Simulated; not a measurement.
# Sn3Mo2: what a guessed cell relaxes into, part 3 of 3

Where does this trial cell of Sn3Mo2 go when cell and atoms are let free?

DFT PBE, scalar-relativistic, plane waves, PAW. Earlier steps stand in the parts before.

## 6. Variant: occupations.method fermi_dirac, occupations.width 0.01

Contents of input.yaml:

```yaml
crystal:
  lattice:
    - [5.2462245742, 0.0, 0.0]
    - [0.0, 5.2462245742, 0.0]
    - [0.0, 0.0, 5.2462245742]
  atoms:
    - { symbol: Sn, position: [0.5, 0.0, 0.0] }
    - { symbol: Sn, position: [0.0, 0.5, 0.0] }
    - { symbol: Sn, position: [0.0, 0.0, 0.5] }
    - { symbol: Mo, position: [0.0, 0.0, 0.0], spin: 0.52 }
    - { symbol: Mo, position: [0.5, 0.5, 0.5], spin: 4.56 }
basis:
  ecutwfc: 420
kpoints:
  mp_grid: { grid: [8, 8, 8] }
hamiltonian:
  xc: pbe
scf:
  occupations: { method: fermi_dirac, width: 0.01 }
output:
  forces: true
  eigenvalues: true
  stress: true
magnetization:
  spin_polarized: true
```

The run is started by

```sh
$ dft run input.yaml --threads 1 --pin off --max-ram 2560MiB --backend cpu --events-out ev --progress --plain --runs-dir out
```

What it wrote:

```text
Warning: RAYON_NUM_THREADS=1 ignored (pool sized by the plan → 1); use --threads N
Engine: dft, x86_64-unknown-linux-gnu
Pseudopotentials: kind: paw
Pseudopotential: Sn, paw, valence charge 14, recommended cutoff 420 eV (normal), Sn.paw
Pseudopotential: Mo, paw, valence charge 14, recommended cutoff 420 eV (normal), Mo.paw
Functional definition: PBE
  parameter kappa = 0.804
  parameter beta = 0.06672455060314922
  exchange = pbe_x(kappa = kappa, mu = beta*pi^2/3)
  correlation = pbe_c(beta = beta)
Crystal: 5 atoms, lattice volume = 144.391 Å³
Basis set: ecut = 420 eV, 2801 PW (Γ), exchange–correlation on 72×72×72 points (8 copies of the dense FFT grid, shifted against one another)
Bands: 46, of which v1, the nominal top of the filled ones, is band 35 counted from 1 (34 counted from 0)
Symmetry: 48 space group operations
Space group: Pm-3m (ITA 221), of the structure as read, at distance tolerance 5.2e-5 Å
Magnetic group: BNS 221.92 (UNI 1594), of the structure as read, at distance tolerance 5.2e-5 Å
k-points: 35 of 512
Non-local potential: Sn, projectors of the file, l = 0: 2, l = 1: 2, l = 2: 2, l = 3: 2
Non-local potential: Mo, projectors of the file, l = 0: 3, l = 1: 2, l = 2: 2, l = 3: 1
PAW form: soft (Blöchl's): semilocal exchange-correlation on the pseudo side does not see the compensation charge
PAW one-centre angular grid: Sn, 590 points (default); XC on 64 Gauss nodes
PAW one-centre angular grid: Mo, 590 points (default); XC on 64 Gauss nodes
Initial density: superposition of atomic densities (chi_scale 0.1, normalization cell)
Starting moments: Σ|m| = 5.08 μB on 2 of 5 sites
Initial wavefunctions: pseudopotential atomic-orbital guess
Functional: x = pbe(κ = 0.804, μ = 0.2195149727645171), c = pbe(β = 0.06672455060314922)
SCF iter   1: F=—  HF=-27980.241492 eV  |F-HF|=—  |Δ(HF+E_count)|=         —  Δρ=1.90e-2 (↑1.90e-2 ↓1.70e-2)  dr2=4.31e0  dr2_m=2.94e-2  M=5.416 μB ∫|m|=5.420 μB  β_m=0.30  ethr=3.10e-3  ⟨swp⟩=7.1  Hψ=12777  notcnv=0
Mixer restart at iter 1: flushing history
preconditioner: auto → Kerker (q_TF=auto, 2.418 Å⁻¹)  [metal: Δε(μ)=0.009 eV  Ē_g=15.811 eV  σ=0.010 eV  W_gap=0.22  n_scr=32 (ndim 8)  ℏωp=22.7 eV  f_vac=0.000  D(μ)=4.80/eV (n_scr^D=32)]
spin=Collinear: Kerker preconditioning applied to the charge; magnetization (m = ρ↑ − ρ↓) channel mixes plain (no charge-response kernel on spin).
SCF iter   2: F=—  HF=-27979.803647 eV  |F-HF|=—  |Δ(HF+E_count)|=   4.38e-1  Δρ=1.41e-2 (↑1.41e-2 ↓1.39e-2)  dr2=3.04e0  dr2_m=1.34e-2  M=5.531 μB ∫|m|=5.537 μB  β_m=0.64  ethr=3.10e-3  ⟨swp⟩=1.8  Hψ=4061  notcnv=0  defer=126
SCF iter   3: F=—  HF=-27978.891208 eV  |F-HF|=—  |Δ(HF+E_count)|=   9.12e-1  Δρ=4.50e-3 (↑4.50e-3 ↓2.74e-3)  dr2=1.27e-1  dr2_m=3.99e-3  M=5.619 μB ∫|m|=5.686 μB  β_m=0.72  ethr=3.10e-3  ⟨swp⟩=3.0  Hψ=4777  notcnv=0  defer=260
SCF iter   4: F=—  HF=-27978.991458 eV  |F-HF|=—  |Δ(HF+E_count)|=   1.00e-1  Δρ=2.54e-3 (↑2.54e-3 ↓2.10e-3)  dr2=5.57e-2  dr2_m=3.27e-4  M=5.582 μB ∫|m|=5.681 μB  β_m=0.86  ethr=1.82e-4  ⟨swp⟩=2.5  Hψ=5376  notcnv=0  defer=276
SCF iter   5: F=—  HF=-27979.031537 eV  |F-HF|=—  |Δ(HF+E_count)|=   4.01e-2  Δρ=9.61e-4 (↑9.61e-4 ↓7.70e-4)  dr2=5.07e-3  dr2_m=2.35e-4  M=5.596 μB ∫|m|=5.696 μB  β_m=0.93  ethr=7.96e-5  ⟨swp⟩=2.6  Hψ=4491  notcnv=0  defer=276
SCF iter   6: F=—  HF=-27979.034188 eV  |F-HF|=—  |Δ(HF+E_count)|=   2.65e-3  Δρ=2.66e-4 (↑2.66e-4 ↓2.58e-4)  dr2=9.69e-4  dr2_m=8.63e-6  M=5.594 μB ∫|m|=5.701 μB  β_m=0.96  ethr=7.25e-6  ⟨swp⟩=2.6  Hψ=5096  notcnv=0  defer=276
SCF iter   7: F=—  HF=-27979.034305 eV  |F-HF|=—  |Δ(HF+E_count)|=   1.17e-4  Δρ=1.04e-4 (↑9.86e-5 ↓1.04e-4)  dr2=1.64e-4  dr2_m=1.96e-7  M=5.591 μB ∫|m|=5.702 μB  β_m=0.93  ethr=1.38e-6  ⟨swp⟩=2.2  Hψ=4426  notcnv=0  defer=276
SCF iter   8: F=—  HF=-27979.034306 eV  |F-HF|=—  |Δ(HF+E_count)|=   1.43e-6  Δρ=3.20e-5 (↑3.07e-5 ↓3.20e-5)  dr2=8.68e-6  dr2_m=2.42e-7  M=5.591 μB ∫|m|=5.703 μB  β_m=0.97  ethr=2.34e-7  ⟨swp⟩=2.4  Hψ=5207  notcnv=0  defer=276
SCF iter   9: F=—  HF=-27984.779535 eV  |F-HF|=—  |Δ(HF+E_count)|=         —  Δρ=1.07e-1 (↑1.07e-1 ↓1.06e-1)  dr2=8.19e-2  dr2_m=1.49e1  M=-3.415 μB ∫|m|=3.428 μB  β_m=1.00  ethr=1.24e-8  ⟨swp⟩=2.0  Hψ=4060  notcnv=0  defer=276
Mixer restart at iter 9: flushing history
SCF iter  10: F=—  HF=-27978.774427 eV  |F-HF|=—  |Δ(HF+E_count)|=    6.01e0  Δρ=1.25e-2 (↑1.20e-2 ↓1.25e-2)  dr2=1.21e-2  dr2_m=1.96e-1  M=-4.913 μB ∫|m|=4.978 μB  β_m=0.97  ethr=7.14e-5  ⟨swp⟩=4.2  Hψ=9400  notcnv=0  defer=276
SCF iter  11: F=—  HF=-27979.002041 eV  |F-HF|=—  |Δ(HF+E_count)|=   2.28e-1  Δρ=4.66e-3 (↑3.74e-3 ↓4.66e-3)  dr2=1.43e-2  dr2_m=2.21e-2  M=-5.436 μB ∫|m|=5.522 μB  β_m=0.98  ethr=1.73e-5  ⟨swp⟩=4.5  Hψ=7569  notcnv=0  defer=263
SCF iter  12: F=—  HF=-27979.032512 eV  |F-HF|=—  |Δ(HF+E_count)|=   3.05e-2  Δρ=8.24e-4 (↑5.45e-4 ↓8.24e-4)  dr2=3.15e-3  dr2_m=2.75e-4  M=-5.581 μB ∫|m|=5.688 μB  β_m=0.99  ethr=1.73e-5  ⟨swp⟩=3.0  Hψ=6785  notcnv=0  defer=263
SCF iter  13: F=—  HF=-27979.034051 eV  |F-HF|=—  |Δ(HF+E_count)|=   1.54e-3  Δρ=2.93e-4 (↑2.93e-4 ↓2.21e-4)  dr2=3.47e-4  dr2_m=2.79e-5  M=-5.584 μB ∫|m|=5.694 μB  β_m=1.00  ethr=4.50e-6  ⟨swp⟩=2.2  Hψ=5952  notcnv=0  defer=263
SCF iter  14: F=—  HF=-27979.034291 eV  |F-HF|=—  |Δ(HF+E_count)|=   2.40e-4  Δρ=1.12e-4 (↑1.12e-4 ↓9.66e-5)  dr2=8.90e-5  dr2_m=1.85e-6  M=-5.589 μB ∫|m|=5.700 μB  β_m=1.00  ethr=4.96e-7  ⟨swp⟩=2.0  Hψ=5404  notcnv=0  defer=263
SCF iter  15: F=—  HF=-27979.034295 eV  |F-HF|=—  |Δ(HF+E_count)|=   4.67e-6  Δρ=5.09e-5 (↑5.09e-5 ↓4.18e-5)  dr2=2.17e-5  dr2_m=6.72e-7  M=-5.592 μB ∫|m|=5.704 μB  β_m=1.00  ethr=1.27e-7  ⟨swp⟩=2.1  Hψ=5166  notcnv=0  defer=263
SCF iter  16: F=—  HF=-27979.034304 eV  |F-HF|=—  |Δ(HF+E_count)|=   8.16e-6  Δρ=2.30e-5 (↑1.90e-5 ↓2.30e-5)  dr2=7.40e-6  dr2_m=3.93e-8  M=-5.592 μB ∫|m|=5.704 μB  β_m=1.00  ethr=3.10e-8  ⟨swp⟩=2.2  Hψ=4139  notcnv=0  defer=263
SCF iter  17: F=—  HF=-27979.034304 eV  |F-HF|=—  |Δ(HF+E_count)|=         —  Δρ=6.98e-6 (↑5.99e-6 ↓6.98e-6)  dr2=2.61e-7  dr2_m=1.50e-8  M=-5.592 μB ∫|m|=5.704 μB  ethr=1.06e-8  ⟨swp⟩=2.0  Hψ=4022  notcnv=0  defer=263
Mixer restart at iter 17: flushing history
SCF iter  18: F=—  HF=-27979.034304 eV  |F-HF|=—  |Δ(HF+E_count)|=         —  Δρ=1.23e-5 (↑1.23e-5 ↓9.56e-6)  dr2=1.20e-6  dr2_m=3.16e-8  M=5.592 μB ∫|m|=5.704 μB  β_m=1.00  ethr=1.24e-8  ⟨swp⟩=5.3  Hψ=9849  notcnv=0  defer=139
SCF iter  19: F=—  HF=-27979.034304 eV  |F-HF|=—  |Δ(HF+E_count)|=   5.66e-7  Δρ=5.24e-6 (↑5.24e-6 ↓5.01e-6)  dr2=2.11e-7  dr2_m=4.75e-9  M=5.592 μB ∫|m|=5.704 μB  β_m=1.00  ethr=1.71e-9  ⟨swp⟩=2.0  Hψ=4480  notcnv=0  defer=139
SCF iter  20: F=—  HF=-27979.034305 eV  |F-HF|=—  |Δ(HF+E_count)|=   1.82e-7  Δρ=2.25e-6 (↑1.91e-6 ↓2.25e-6)  dr2=4.48e-8  dr2_m=3.03e-10  M=5.592 μB ∫|m|=5.704 μB  β_m=1.00  ethr=3.02e-10  ⟨swp⟩=2.5  Hψ=4942  notcnv=0  defer=139
SCF iter  21: F=-27979.034305 eV  HF=-27979.034305 eV  |F-HF|=4.86e-9  |Δ(HF+E_count)|=   1.69e-8  Δρ=1.04e-6 (↑1.00e-6 ↓1.04e-6)  dr2=7.98e-9  dr2_m=5.56e-11  M=5.592 μB ∫|m|=5.704 μB  ethr=6.40e-11  ⟨swp⟩=8.3  Hψ=12623  notcnv=0
SCF 1 converged in 21 iterations: F = -27979.034305 eV  dr2 = 7.98e-9
SCF converged after 21 iterations
Magnetization: 5.5923 μB (37.7961 up, 32.2039 down)
Absolute magnetization: 5.7034 μB (∫|ρ↑−ρ↓|, with the PAW one-centre terms)
Spin contamination: 0.0737 ħ² per cell (⟨S²⟩ above its minimum at these occupations)
Per-site moments (μB) at R_I (Å): [(0.013800773195227848, 1.0820338184287501), (0.01380077319522821, 1.0820338184287501), (0.0138007731952281, 1.0820338184287501), (0.5442024935409603, 1.0820338184287501), (4.308124451885466, 1.5302269009682854)]
Free energy (F): -27979.034305 eV
Harris-Foulkes:  -27979.034305 eV  (|F-HF|=4.86e-9)
Internal energy: -27979.033449 eV  (E = F + TS)
E sigma→0 (E₀):  -27979.033877 eV
Entropy (-TS):   -0.000856 eV (-0.171 meV/atom)
Fermi energy:    9.787203 eV
--- Per-component energies (eV) ---
  E_band       = -680.074471
  E_kinetic    = 1440.365582
  E_local      = -5798.752650  (includes V_loc(G=0)·N_el)
  E_nonlocal   = 197.698707
  E_hartree    = 2789.684539
  E_xc         = -1509.727127
  E_vxc        = -739.427040  (∫ρ·V_xc dr)
  E_paw        = -18815.789552  (= ΣΔE_a)
  E_vpaw       = -1359.328699  (= ΣTr[D̂ρ^β])
  E_aug_tail   = 0.000087  (compensation charges beyond the density's cutoff)
  E_ewald      = -6282.513034
  E_smearing   = -0.000856  (= −TS)
  E_closure    = 0.000000  (closes the sum)
  Σ components = -27979.034305   (vs F -27979.034305, Δ=0.00e0)
--- Forces (eV/Å), atoms counted from 1 ---
  atom   1  Sn     0.00000000    -0.00000000     0.00000000
  atom   2  Sn     0.00000000    -0.00000000     0.00000000
  atom   3  Sn     0.00000000     0.00000000     0.00000000
  atom   4  Mo    -0.00000000     0.00000000     0.00000000
  atom   5  Mo     0.00000000    -0.00000000     0.00000000
  max |Σ_I F_I| component: 6.49e-29 eV/Å
--- Stress (GPa, compression-positive) ---
        0.012981       0.000000       0.000000
        0.000000       0.012981       0.000000
        0.000000       0.000000       0.012981
  P = ⅓ Tr σ = 0.0130 GPa (0.130 kbar)
--- Band table (eV; the first three rows and the last of 70) ---
  k-point 0 ↑: bands = ["-51.7929", "-50.6654", "-26.0299", "-26.0299", "-26.0299", "-24.8717", "-24.8717", "-24.8717", "-11.5216", "-11.5216", "-11.5093", "-11.5093", "-11.5093", "-11.4738", "-11.4547", "-11.4402", "-11.4402", "-11.4254", "-11.4254", "-11.4254", "-11.3239", "-11.3239", "-11.3239", "0.5228", "3.3973", "3.3973", "7.4954", "7.4954", "7.4954", "8.3743", "8.3743", "8.3743", "8.4746", "8.4746", "9.3622", "9.3622", "9.3622", "9.5218", "11.3903", "11.3903", "11.3903", "11.9855", "11.9855", "12.6766", "12.6766", "12.6766"]
  k-point 1 ↑: bands = ["-51.7929", "-50.6654", "-26.0299", "-26.0299", "-26.0299", "-24.8742", "-24.8718", "-24.8718", "-11.5214", "-11.5200", "-11.5091", "-11.5091", "-11.5090", "-11.4753", "-11.4522", "-11.4402", "-11.4327", "-11.4257", "-11.4214", "-11.4214", "-11.3274", "-11.3274", "-11.3239", "0.6037", "3.3218", "3.4185", "7.2567", "7.4749", "7.4749", "8.3142", "8.3142", "8.3546", "8.3945", "8.5055", "9.3360", "9.3869", "9.3869", "9.7998", "11.4247", "11.5127", "11.5674", "11.5674", "11.9770", "12.6191", "12.6191", "12.8579"]
  k-point 2 ↑: bands = ["-51.7929", "-50.6653", "-26.0300", "-26.0299", "-26.0299", "-24.8801", "-24.8720", "-24.8720", "-11.5210", "-11.5154", "-11.5085", "-11.5085", "-11.5083", "-11.4796", "-11.4503", "-11.4401", "-11.4264", "-11.4104", "-11.4098", "-11.4098", "-11.3377", "-11.3377", "-11.3239", "0.8334", "3.0801", "3.4719", "6.9803", "7.4437", "7.4437", "8.0852", "8.1335", "8.1335", "8.4484", "8.5667", "9.2678", "9.5211", "9.5211", "9.6064", "11.4965", "11.5212", "11.8884", "11.8884", "11.9541", "12.5641", "12.5641", "13.0158"]
  k-point 34 ↓: bands = ["-50.2695", "-49.3845", "-24.4525", "-24.4525", "-24.4525", "-23.3380", "-23.3380", "-23.3380", "-11.5243", "-11.5113", "-11.5113", "-11.5113", "-11.4947", "-11.4947", "-11.3734", "-11.3734", "-11.3734", "-11.3611", "-11.3611", "-11.3611", "-11.3493", "-11.3493", "-11.3493", "3.2170", "3.2170", "3.2170", "5.6657", "6.4811", "6.4811", "6.4811", "7.6912", "7.6912", "10.5161", "11.3605", "11.3605", "11.3605", "11.6903", "11.6903", "11.7970", "11.7970", "11.7970", "14.1182", "14.1182", "14.1182", "17.8586", "17.8586"]
```

It took 53 s on 1 thread of Intel Xeon Platinum 8259CL at 2.50GHz (Skylake/Cascade Lake), shared host; peak memory 0.83 GiB.

```csv
run,ending,energy change,pressure (GPa),gap (eV),abs. moment (μB),force (eV/Å),cycles,time
step 5,converged,0,0.0,0.00,5.69,0.00,-,3.9 min
variant,converged,-0.1 meV/atom (σ→0),0.0,0.00,5.70,0.00,21,53 s
```

Changing the smearing leaves the energy as it was (-0.1 meV/atom).

## 7. Summary of results

The summary covers parts 1 to 3. Changes of volume or cell count from the first structure of part 1.

```
                              quantity                                                                      value
symmetry at the end (tolerance 0.05 Å)                                                space group Pm-3m (No. 221)
                     conventional cell  a = 5.246 Å, b = 5.246 Å, c = 5.246 Å, α = 90.00°, β = 90.00°, γ = 90.00°
                                volume                                                              28.88 Å³/atom
     energy over the elements, grey Sn                                                              +1.13 eV/atom
                       gap on the mesh                                                               none (metal)
                          total moment                                                               5.56 μB/cell
```

The space group Pm-3m (No. 221) is kept, and the volume per atom grows by 14.2 % from the first guess. The formation energy is positive, so the separate elements lie lower. No finished test with a distortion of lower symmetry is shown, so the end may be a saddle point. Other magnetic orders were not searched.
